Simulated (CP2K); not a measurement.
# A workflow on C3H2F4 (SMILES FCC(F)=C(F)F)

Wanted: energy and gradient (PM6), then energy and forces, then energy and gradient, then energy and forces, then energy and gradient, then energy and gradient of C3H2F4. 

Program for the calculation: CP2K 2026.2.

3 further runs of the same task are left out: 3 set aside as unsound or not needed.

## Step 1: Starting point

C3H2F4: 9 atoms, total charge 0, spin state singlet. As SMILES, `FCC(F)=C(F)F`. 

Bond lengths: F1–C2 1.367 Å, C2–C3 1.490 Å, C3–F4 1.341 Å, C3–C5 1.323 Å, C5–F6 1.307 Å, C5–F7 1.311 Å, C2–H8 1.096 Å, C2–H9 1.096 Å. Some angles: F1–C2–C3 112.0°, C2–C3–F4 111.9°, C2–C3–C5 129.8°, F4–C3–C5 118.3°, C3–C5–F6 125.2°, C3–C5–F7 123.0°, F6–C5–F7 111.7°, F1–C2–H8 109.0°, F1–C2–H9 109.0°, C3–C2–H8 109.2°.

## Step 2: Energy and forces at PM6 (run 1)

Contents of mol.inp:

```
&FORCE_EVAL
  METHOD Quickstep
  &DFT
    # Quickstep
    &QS
      METHOD PM6
      EPS_DEFAULT 1.0E-10
      &SE
        &COULOMB
          CUTOFF [angstrom] 50
          RC_RANGE [angstrom] 0
        &END COULOMB
        &EXCHANGE
          CUTOFF [angstrom] 50
          RC_RANGE [angstrom] 0
        &END EXCHANGE
      &END SE
    &END QS
    # no periodic images
    &POISSON
      PERIODIC NONE
      POISSON_SOLVER ANALYTIC
    &END POISSON
    &SCF
      SCF_GUESS ATOMIC
      EPS_SCF 1.0E-06
      MAX_SCF 100
      ADDED_MOS 2
      &DIAGONALIZATION
        ALGORITHM STANDARD
      &END DIAGONALIZATION
      &MIXING
        METHOD DIRECT_P_MIXING
        ALPHA 0.4
      &END MIXING
    &END SCF
    &PRINT
      &MOMENTS
        PERIODIC F
        REFERENCE COM
        MAX_MOMENT 1
      &END MOMENTS
      &MO ON
        ENERGIES T
        OCCUPATION_NUMBERS T
        NDIGITS 6
        &EACH
          QS_SCF 0
        &END EACH
        ADD_LAST NUMERIC
      &END MO
      &HIRSHFELD OFF
      &END HIRSHFELD
    &END PRINT
  &END DFT
  &SUBSYS
    &CELL
      ABC 14.3 13.3 11.7
      PERIODIC NONE
    &END CELL
    &COORD
      F      5.564198     8.200150     5.561598
      C      5.638798     6.844550     5.719198
      C      7.030299     6.338550     5.551298
      F      7.100499     5.008150     5.704598
      C      8.145299     6.999250     5.284298
      F      8.232899     8.291850     5.109498
      F      9.312099     6.413050     5.163398
      H      5.276998     6.581450     6.720098
      H      4.987902     6.363252     4.979902
    &END COORD
  &END SUBSYS
  # extra output
  &PRINT
    &FORCES ON
    &END FORCES
  &END PRINT
&END FORCE_EVAL
&GLOBAL
  PROJECT_NAME mol
  RUN_TYPE ENERGY_FORCE
  PRINT_LEVEL MEDIUM
&END GLOBAL
```

Run with:

```sh
OMP_NUM_THREADS=1 cp2k.psmp -i mol.inp > mol.out 2>&1
```

Log, shortened:

```text
CP2K| version string:                                       CP2K version 2026.2
[...]
 GLOBAL| Method name                                                        CP2K
[...]
 GLOBAL| Run type                                                   ENERGY_FORCE
[...]
                             - Atoms:                                          9
[...]
                             - Spherical basis functions:                     30
[...]
 Number of electrons:                                                         42
[...]
     1 P_Mix/Diag. 0.40E+00    0.0     0.88478033       -76.6741554901 -7.67E+01
[...]
    19 DIIS/Diag.  0.30E-06    0.0     0.00000045       -83.7258969509 -8.57E-12
  *** SCF run converged in    19 steps ***
  Core-core repulsion energy [eV]:                           4197.08653325803425
  Core Hamiltonian energy [eV]:                             -3775.85553491978499
  Two-electron integral energy [eV]:                        -5399.05703800922765
  Electronic energy [eV]:                                   -6475.38405392439927
  Total energy [eV]:                                        -2278.29752066636456
  Atomic reference energy [eV]:                              2270.75576977588389
  Heat of formation [kcal/mol]:                              -173.91692092560345
[...]
 SE_DIPOLE| Moment [Debye]          1.28462766       0.73443300      -0.30600903
 SE_DIPOLE| Derivative [a.u.]       0.00000000       0.00000000       0.00000000
 ENERGY| Total FORCE_EVAL ( QS ) energy [hartree]            -83.725896950935336
 FORCES| Atomic forces [hartree/bohr]
 FORCES|   Atom     x               y               z               |f|
 FORCES|      1 -1.86030183E-04 -2.34415553E-03  3.25006644E-04   2.37387904E-03
 FORCES|      2  1.80256693E-03 -1.94282212E-03 -4.97536909E-05   2.65071325E-03
 FORCES|      3 -1.43892085E-02 -9.44040884E-03  3.54432692E-03   1.75707966E-02
 FORCES|      4  1.18519494E-03  3.13828491E-04 -2.29249510E-04   1.24728934E-03
 FORCES|      5  5.34892118E-03 -1.49014299E-03 -6.97677165E-04   5.59626995E-03
 FORCES|      6  9.84327138E-03  4.98733479E-03 -2.25033043E-03   1.12617710E-02
 FORCES|      7  1.02807154E-02  6.93404670E-03 -2.56488225E-03   1.26630460E-02
 FORCES|      8 -5.54019200E-03  2.54116012E-03  9.33025123E-03   1.11447212E-02
 FORCES|      9 -8.34523915E-03  4.41159373E-04 -7.40769175E-03   1.11674319E-02
 FORCES| Sum    -2.22044605E-16 -5.55111512E-16 -2.22044605E-16
 FORCES| Total atomic force                                       6.37774572E-16
[...]
```

It took 0.42 s on 1 thread of Arm Neoverse N1, shared host; peak memory 0.14 GiB.

## Step 3: Energy and gradient at PM6 (run 2)

Contents of calc.inp:

```
&GLOBAL
  PROJECT_NAME calc
  RUN_TYPE ENERGY_FORCE
  PRINT_LEVEL MEDIUM
&END GLOBAL
&FORCE_EVAL
  METHOD Quickstep
  &DFT
    &QS
      METHOD PM6
      EPS_DEFAULT 1.0E-10
      &SE
        &COULOMB
          CUTOFF [angstrom] 50
          RC_RANGE [angstrom] 0
        &END COULOMB
        &EXCHANGE
          CUTOFF [angstrom] 50
          RC_RANGE [angstrom] 0
        &END EXCHANGE
      &END SE
    &END QS
    &POISSON
      PERIODIC NONE
      POISSON_SOLVER ANALYTIC
    &END POISSON
    &SCF
      SCF_GUESS ATOMIC
      EPS_SCF 1.0E-06
      MAX_SCF 100
      ADDED_MOS 2
      &DIAGONALIZATION
        ALGORITHM STANDARD
      &END DIAGONALIZATION
      &MIXING
        METHOD DIRECT_P_MIXING
        ALPHA 0.4
      &END MIXING
    &END SCF
    &PRINT
      &MOMENTS
        PERIODIC F
        REFERENCE COM
        MAX_MOMENT 1
      &END MOMENTS
      &MO ON
        ENERGIES T
        OCCUPATION_NUMBERS T
        NDIGITS 6
        &EACH
          QS_SCF 0
        &END EACH
        ADD_LAST NUMERIC
      &END MO
      &HIRSHFELD OFF
      &END HIRSHFELD
    &END PRINT
  &END DFT
  &SUBSYS
    &CELL
      ABC 14.5 13.3 11.9
      PERIODIC NONE
    &END CELL
    &COORD
      F      5.745568     8.200150     5.754019
      C      5.820168     6.844550     5.911619
      C      7.211668     6.338550     5.743719
      F      7.281868     5.008150     5.897019
      C      8.326668     6.999250     5.476719
      F      8.414268     8.291850     5.301919
      F      9.493468     6.413050     5.355819
      H      5.458368     6.581450     6.912519
      H      5.006532     6.242917     4.987481
    &END COORD
  &END SUBSYS
  &PRINT
    &FORCES ON
    &END FORCES
  &END PRINT
&END FORCE_EVAL
```

Run with:

```sh
OMP_NUM_THREADS=1 cp2k.psmp -i calc.inp -o calc.out
```

Log, shortened:

```text
CP2K| version string:                                       CP2K version 2026.2
[...]
 GLOBAL| Method name                                                        CP2K
[...]
 GLOBAL| Run type                                                   ENERGY_FORCE
[...]
                             - Atoms:                                          9
[...]
                             - Spherical basis functions:                     30
[...]
 Number of electrons:                                                         42
[...]
     1 P_Mix/Diag. 0.40E+00    0.0     0.88114983       -76.7814970525 -7.68E+01
[...]
    19 DIIS/Diag.  0.20E-06    0.0     0.00000035       -83.7025750623 -7.99E-12
  *** SCF run converged in    19 steps ***
  Core-core repulsion energy [eV]:                           4179.08688050203546
  Core Hamiltonian energy [eV]:                             -3774.80346444330371
  Two-electron integral energy [eV]:                        -5363.89263172206847
  Electronic energy [eV]:                                   -6456.74978030433795
  Total energy [eV]:                                        -2277.66289980230295
  Atomic reference energy [eV]:                              2270.75576977588389
  Heat of formation [kcal/mol]:                              -159.28221497528025
[...]
 ENERGY| Total FORCE_EVAL ( QS ) energy [hartree]            -83.702575062294486
 FORCES| Atomic forces [hartree/bohr]
 FORCES|   Atom     x               y               z               |f|
 FORCES|      1 -2.82224631E-03 -1.22914711E-02 -2.61827648E-03   1.28802448E-02
 FORCES|      2 -4.07642819E-02 -3.24224846E-02 -4.97799219E-02   7.20484893E-02
 FORCES|      3 -2.63020361E-02 -9.02839255E-03 -5.07208926E-05   2.78084798E-02
 FORCES|      4  8.24485145E-04  5.33127899E-04 -3.43643429E-04   1.04023647E-03
 FORCES|      5  5.17297377E-03 -1.48674112E-03 -9.05800944E-04   5.45807037E-03
 FORCES|      6  9.90277716E-03  5.14342199E-03 -2.28573385E-03   1.13905384E-02
 FORCES|      7  1.05981285E-02  6.86471550E-03 -2.43917693E-03   1.28605688E-02
 FORCES|      8 -7.50951763E-03  1.43475103E-03  2.63103946E-03   8.08540253E-03
 FORCES|      9  5.08997173E-02  4.12530729E-02  5.57922350E-02   8.60544638E-02
 FORCES| Sum     1.11022302E-15 -1.60982339E-15  4.02455846E-16
 FORCES| Total atomic force                                       1.99652128E-15
[...]
```

Run time: 0.42 s. Hardware: 1 thread of Arm Neoverse N1, shared host; peak memory 0.14 GiB.

## Step 4: Energy and forces at PM6 (run 3)

Contents of qs.inp:

```
&global
    project qs
    run_type ENERGY_FORCE
    print_level MEDIUM
&end global
&force_eval
    method QUICKSTEP
    &dft
        charge 0
        multiplicity 1
        &qs
            method PM6
            eps_default 1.0E-10
            &se
                &coulomb
                    cutoff [angstrom] 50
                    rc_range [angstrom] 0
                &end coulomb
                &exchange
                    cutoff [angstrom] 50
                    rc_range [angstrom] 0
                &end exchange
            &end se
        &end qs
        &poisson
            periodic NONE
            poisson_solver ANALYTIC
        &end poisson
        &scf
            scf_guess ATOMIC
            eps_scf 1.0E-06
            max_scf 100
            added_mos 2
            &diagonalization
                algorithm STANDARD
            &end diagonalization
            &mixing
                method DIRECT_P_MIXING
                alpha 0.4
            &end mixing
        &end scf
        &print
            &moments
                periodic F
                reference COM
                max_moment 1
            &end moments
            &mo ON
                energies T
                occupation_numbers T
                ndigits 6
                &each
                    qs_scf 0
                &end each
                add_last NUMERIC
            &end mo
            &hirshfeld OFF
            &end hirshfeld
        &end print
    &end dft
    &subsys
        &cell
            abc [angstrom] 14.6 13.3 12.1
            periodic NONE
        &end cell
        &coord
            F      5.876938     8.200150     5.946439
            C      5.951538     6.844550     6.104040
            C      7.343037     6.338550     5.936139
            F      7.413238     5.008150     6.089440
            C      8.458038     6.999250     5.669140
            F      8.545638     8.291850     5.494340
            F      9.624838     6.413050     5.548239
            H      5.589738     6.581450     7.104939
            H      4.975162     6.122581     4.995060
        &end coord
    &end subsys
    &print
        &forces ON
        &end forces
    &end print
&end force_eval
```

Run with:

```sh
OMP_NUM_THREADS=1 cp2k.psmp -i qs.inp -o qs.out
```

Log, shortened:

```text
CP2K| version string:                                       CP2K version 2026.2
[...]
 GLOBAL| Method name                                                        CP2K
[...]
 GLOBAL| Run type                                                   ENERGY_FORCE
[...]
                             - Atoms:                                          9
[...]
                             - Spherical basis functions:                     30
[...]
 Number of electrons:                                                         42
[...]
     1 P_Mix/Diag. 0.40E+00    0.0     0.87252692       -76.8349887853 -7.68E+01
[...]
    19 DIIS/Diag.  0.17E-06    0.0     0.00000030       -83.6489414074 -6.82E-12
  *** SCF run converged in    19 steps ***
  Core-core repulsion energy [eV]:                           4163.90124218156961
  Core Hamiltonian energy [eV]:                             -3774.14069215830341
  Two-electron integral energy [eV]:                        -5331.92800771044313
  Electronic energy [eV]:                                   -6440.10469601352543
  Total energy [eV]:                                        -2276.20345383195581
  Atomic reference energy [eV]:                              2270.75576977588389
  Heat of formation [kcal/mol]:                              -125.62658870149045
[...]
 ENERGY| Total FORCE_EVAL ( QS ) energy [hartree]            -83.648941407422640
 FORCES| Atomic forces [hartree/bohr]
 FORCES|   Atom     x               y               z               |f|
 FORCES|      1 -4.59680486E-03 -1.91332606E-02 -4.61217291E-03   2.02109974E-02
 FORCES|      2 -4.57965316E-02 -3.54144397E-02 -5.79662982E-02   8.19243344E-02
 FORCES|      3 -3.43585175E-02 -8.88225245E-03 -2.25167233E-03   3.55594173E-02
 FORCES|      4  5.92665707E-04  5.91003098E-04 -4.75612743E-04   9.62675845E-04
 FORCES|      5  5.31035098E-03 -1.39075140E-03 -1.33187421E-03   5.64870834E-03
 FORCES|      6  9.96656492E-03  5.28079850E-03 -2.30301270E-03   1.15118685E-02
 FORCES|      7  1.09232999E-02  6.80261591E-03 -2.36603593E-03   1.30840433E-02
 FORCES|      8 -9.51156568E-03  2.78407120E-04 -1.96230718E-03   9.71586547E-03
 FORCES|      9  6.74705381E-02  5.18678796E-02  7.32689862E-02   1.12298240E-01
 FORCES| Sum    -3.21964677E-15  1.63757896E-15  3.19189120E-16
 FORCES| Total atomic force                                       3.62624763E-15
[...]
```

It took 0.42 s on 1 thread of Arm Neoverse N1, shared host; peak memory 0.14 GiB.

## Step 5: Energy and gradient at PM6 (run 4)

Contents of job.inp:

```
&GLOBAL
   PROJECT job
   RUN_TYPE ENERGY_FORCE
   PRINT_LEVEL MEDIUM
&END GLOBAL

&FORCE_EVAL
   METHOD QUICKSTEP
   &DFT
      &QS
         METHOD PM6
         EPS_DEFAULT 1.0E-10
         &SE
            &COULOMB
               CUTOFF [angstrom] 50
               RC_RANGE [angstrom] 0
            &END COULOMB
            &EXCHANGE
               CUTOFF [angstrom] 50
               RC_RANGE [angstrom] 0
            &END EXCHANGE
         &END SE
      &END QS
      &POISSON
         PERIODIC NONE
         POISSON_SOLVER ANALYTIC
      &END POISSON
      &SCF
         SCF_GUESS ATOMIC
         EPS_SCF 1.0E-06
         MAX_SCF 100
         ADDED_MOS 2
         &DIAGONALIZATION
            ALGORITHM STANDARD
         &END DIAGONALIZATION
         &MIXING
            METHOD DIRECT_P_MIXING
            ALPHA 0.4
         &END MIXING
      &END SCF
      &PRINT
         &MOMENTS
            PERIODIC F
            REFERENCE COM
            MAX_MOMENT 1
         &END MOMENTS
         &MO ON
            ENERGIES T
            OCCUPATION_NUMBERS T
            NDIGITS 6
            &EACH
               QS_SCF 0
            &END EACH
            ADD_LAST NUMERIC
         &END MO
         &HIRSHFELD OFF
         &END HIRSHFELD
      &END PRINT
   &END DFT
   &SUBSYS
      &CELL
         ABC 14.8 13.3 12.3
         PERIODIC NONE
      &END CELL
      &COORD
         F      6.058278     8.200150     6.138826
         C      6.132878     6.844550     6.296426
         C      7.524378     6.338550     6.128526
         F      7.594578     5.008150     6.281826
         C      8.639378     6.999250     5.861526
         F      8.726978     8.291850     5.686726
         F      9.806178     6.413050     5.740626
         H      5.771078     6.581450     7.297326
         H      4.993822     6.002290     5.002674
      &END COORD
   &END SUBSYS
   &PRINT
      &FORCES ON
      &END FORCES
   &END PRINT
&END FORCE_EVAL
```

Run with:

```sh
OMP_NUM_THREADS=1 cp2k.psmp -i job.inp > job.out 2>&1
```

Log, shortened:

```text
CP2K| version string:                                       CP2K version 2026.2
[...]
 GLOBAL| Method name                                                        CP2K
[...]
 GLOBAL| Run type                                                   ENERGY_FORCE
[...]
                             - Atoms:                                          9
[...]
                             - Spherical basis functions:                     30
[...]
 Number of electrons:                                                         42
[...]
     1 P_Mix/Diag. 0.40E+00    0.0     0.85857789       -76.8585772781 -7.69E+01
[...]
    19 DIIS/Diag.  0.22E-06    0.0     0.00000035       -83.5926338666 -8.24E-12
  *** SCF run converged in    19 steps ***
  Core-core repulsion energy [eV]:                           4150.89496056896678
  Core Hamiltonian energy [eV]:                             -3773.88519643318295
  Two-electron integral energy [eV]:                        -5303.36202372167099
  Electronic energy [eV]:                                   -6425.56620829401800
  Total energy [eV]:                                        -2274.67124772505122
  Atomic reference energy [eV]:                              2270.75576977588389
  Heat of formation [kcal/mol]:                               -90.29307368542622
[...]
 ENERGY| Total FORCE_EVAL ( QS ) energy [hartree]            -83.592633866616467
 FORCES| Atomic forces [hartree/bohr]
 FORCES|   Atom     x               y               z               |f|
 FORCES|      1 -5.73898591E-03 -2.39843680E-02 -5.86667786E-03   2.53496307E-02
 FORCES|      2 -3.13642815E-02 -2.46869037E-02 -4.49941265E-02   6.01467605E-02
 FORCES|      3 -4.03568866E-02 -8.66169997E-03 -3.08755139E-03   4.13912589E-02
 FORCES|      4  5.31188628E-04  5.30849874E-04 -5.66981919E-04   9.40973668E-04
 FORCES|      5  5.83301934E-03 -1.12005038E-03 -1.97875745E-03   6.26051983E-03
 FORCES|      6  1.00278565E-02  5.37474611E-03 -2.30161832E-03   1.16078959E-02
 FORCES|      7  1.12195718E-02  6.75472376E-03 -2.33608412E-03   1.33027205E-02
 FORCES|      8 -1.14238931E-02 -8.50469062E-04 -5.25934045E-03   1.26051297E-02
 FORCES|      9  6.12724110E-02  4.66431714E-02  6.63911380E-02   1.01674367E-01
 FORCES| Sum    -2.33146835E-15 -1.63757896E-15 -4.99600361E-16
 FORCES| Total atomic force                                       2.89257844E-15
[...]
```

Wall time 0.42 s (1 thread of Arm Neoverse N1, shared host); peak memory 0.14 GiB.

(Continued in part 2 of 2.)
